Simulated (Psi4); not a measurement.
# TPSSh/def2-SVP (core potential) run of CH2FI (fluoroiodomethane)

Aim: the energy change on altering one bond length of CH2FI (fluoroiodomethane) at TPSSh/def2-SVP (core potential), from 2 runs. 

Program for the calculation: Psi4 1.11.

2 further runs of the same task are left out: 2 set aside as unsound or not needed.

**1. The molecule**

CH2FI: 5 atoms, total charge 0, spin state singlet. As SMILES, `FCI`. The coordinates come from a PBE0-D4/def2-TZVP relaxation.

Bond lengths: F1–C2 1.353 Å, C2–I3 2.142 Å, C2–H4 1.088 Å, C2–H5 1.088 Å. Angles: F1–C2–I3 111.0°, F1–C2–H4 109.9°, F1–C2–H5 109.9°, I3–C2–H4 106.6°, I3–C2–H5 106.6°, H4–C2–H5 112.7°.

**2. The energy at TPSSh/def2-SVP (core potential)**

Input file calc.in:

```
memory 1600 MB

molecule {
  F      1.196300     0.710900    -0.175500
  C      0.160600    -0.114100     0.103400
  I     -1.632300     0.547900    -0.864200
  H      0.368100    -1.112000    -0.277200
  H     -0.042700    -0.106200     1.172200
  symmetry c1
  no_reorient
  no_com
}

set {
  basis                def2-SVP
  reference            rks
  puream               true
  e_convergence        1e-09
  d_convergence        1e-08
  scf_type             pk
  dft_radial_points    99
  dft_spherical_points 590
}

e_tot = energy('tpssh')
```

On the command line:

```sh
$ psi4 -i calc.in -o calc.out -n 1
```

calc.out, shortened:

```text
[...]
    !!!  WARNING: ECP capability is in beta. Please check occupations closely.  !!!
[...]
  Running in c1 symmetry.
[...]
  Nuclear repulsion =  119.814502107405204
[...]
  Multiplicity = 1
[...]
  Nalpha       = 21
  Nbeta        = 21
[...]
    Number of basis functions: 64
[...]
   @RKS iter   1:  -436.48608442668910   -2.81827e+00   7.97020e-03 DIIS/ADIIS
[...]
   @RKS iter  11:  -436.63629380141924   -1.13687e-12   3.69681e-09 DIIS
[...]
    Orbital Energies [Eh]
    ---------------------
    Doubly Occupied:
       1A    -24.617099     2A    -10.254175     3A     -6.758968
       4A     -4.799503     5A     -4.784144     6A     -4.783486
       7A     -1.872532     8A     -1.868029     9A     -1.867486
      10A     -1.854520    11A     -1.854514    12A     -1.182584
      13A     -0.731204    14A     -0.632507    15A     -0.504579
      16A     -0.503374    17A     -0.449830    18A     -0.354679
      19A     -0.321597    20A     -0.258926    21A     -0.252464
[...]
  @RKS Final Energy:  -436.63629380141924
   => Energetics <=
    Nuclear Repulsion Energy =            119.8145021074052039
    One-Electron Energy =                -947.9943194797884871
    Two-Electron Energy =                 426.5961139781696829
    DFT Exchange-Correlation Energy =     -35.0525904072056704
    Empirical Dispersion Energy =           0.0000000000000000
    VV10 Nonlocal Energy =                  0.0000000000000000
    Total Energy =                       -436.6362938014192423
[...]
 Multipole Moments:
 ------------------------------------------------------------------------------------
     Multipole            Electronic (a.u.)      Nuclear  (a.u.)        Total (a.u.)
 ------------------------------------------------------------------------------------
 L = 1.  Multiply by 2.5417464519 to convert [e a0] to [Debye]
 Dipole X            :         54.3645230          -54.3330276            0.0314954
 Dipole Y            :        -34.9090297           34.3794095           -0.5296203
 Dipole Z            :         41.3251045          -40.9486644            0.3764401
 Magnitude           :                                                    0.6505357
[...]
```

It took 13 s on 1 thread of AMD EPYC 9R45 (Zen 5), shared host; peak memory 0.82 GiB.

**3. The distorted shape: energy and forces at TPSSh/def2-SVP (core potential)**

Input file job.inp:

```
memory 1.6 GB

molecule {
  0 1
  F
  C 1 r2
  I 2 r3 1 a3
  H 2 r4 1 a4 3 d4
  H 2 r5 4 a5 1 d5

  r2 = 1.5562
  r3 = 2.142191
  a3 = 111.04383
  r4 = 1.087988
  a4 = 109.94513
  d4 = 117.67976
  r5 = 1.087992
  a5 = 112.70252
  d5 = -123.03255
  symmetry c1
  no_reorient
  no_com
}

set globals {
  basis                def2-SVP
  puream               true
  e_convergence        1e-09
  d_convergence        1e-08
  scf_type             pk
  dft_radial_points    99
  dft_spherical_points 590
}

e, wfn = gradient('tpssh', return_wfn=True)
oeprop(wfn, 'DIPOLE', 'QUADRUPOLE', 'MAYER_INDICES')
```

On the command line:

```sh
$ psi4 -n 1 job.inp job.out
```

job.out, shortened:

```text
[...]
    !!!  WARNING: ECP capability is in beta. Please check occupations closely.  !!!
[...]
  Running in c1 symmetry.
[...]
  Nuclear repulsion =  114.664061853251098
[...]
  Multiplicity = 1
[...]
  Nalpha       = 21
  Nbeta        = 21
[...]
    Number of basis functions: 64
[...]
   @RKS iter   1:  -436.47629933773584   -3.03817e+00   7.77445e-03 ADIIS/DIIS
[...]
   @RKS iter  11:  -436.61751867853974   -5.68434e-14   4.29738e-09 DIIS
[...]
  @RKS Final Energy:  -436.61751867853974
   => Energetics <=
    Nuclear Repulsion Energy =            114.6640618532510985
    One-Electron Energy =                -937.9093068146130463
    Two-Electron Energy =                 421.6089712007694175
    DFT Exchange-Correlation Energy =     -34.9812449179471727
    Empirical Dispersion Energy =           0.0000000000000000
    VV10 Nonlocal Energy =                  0.0000000000000000
    Total Energy =                       -436.6175186785397386
[...]
  -Total Gradient:
     Atom            X                  Y                   Z
    ------   -----------------  -----------------  -----------------
       1       -0.000002550365    -0.001828715207    -0.081710126361
       2        0.000005591351     0.008625469519     0.065437326850
       3        0.000000623469     0.000409928086     0.002934293173
       4       -0.005613247215    -0.003606808128     0.006672030220
       5        0.005609582085    -0.003603516219     0.006668833319
[...]
 Multipole Moments:
 ------------------------------------------------------------------------------------
     Multipole            Electronic (a.u.)      Nuclear  (a.u.)        Total (a.u.)
 ------------------------------------------------------------------------------------
 L = 1.  Multiply by 2.5417464519 to convert [e a0] to [Debye]
 Dipole X            :          0.0000294           -0.0000300           -0.0000006
 Dipole Y            :        -32.4326431           32.7901717            0.3575286
 Dipole Z            :         23.6111479          -22.8701327            0.7410152
 Magnitude           :                                                    0.8227577
 L = 2.  Multiply by 1.3450342976 to convert [e a0^2] to [Debye ang]
 Quadrupole XX       :        -33.9524333            5.8586027          -28.0938306
 Quadrupole XY       :          0.0001722           -0.0001989           -0.0000267
[...]
```

Run time: 16 s. Hardware: 1 thread of AMD EPYC 9R45 (Zen 5), shared host; peak memory 0.79 GiB.

**4. Summary of results**

At TPSSh/def2-SVP (core potential):

| quantity | value |
| --- | --- |
| first shape: total energy | -436.63629 Eh |
| first shape: dipole moment | 1.65 D |
| first shape: HOMO energy | -6.87 eV |
| first shape: LUMO energy | -1.34 eV |
| first shape: HOMO–LUMO gap | 5.53 eV |
| distorted shape: total energy | -436.61752 Eh |
| distorted shape: dipole moment | 2.09 D |
| distorted shape: HOMO energy | -7.09 eV |
| distorted shape: LUMO energy | -1.70 eV |
| distorted shape: HOMO–LUMO gap | 5.39 eV |
| distorted shape: largest force on an atom | 4.203 eV/Å |
| energy change with the F1–C2 bond stretched from 1.353 to 1.556 Å | 0.511 eV |

With the F1–C2 bond stretched from 1.353 to 1.556 Å the energy rises by 0.51 eV (49.3 kJ/mol). The first shape isn't relaxed at this level, so the change isn't measured from a minimum.
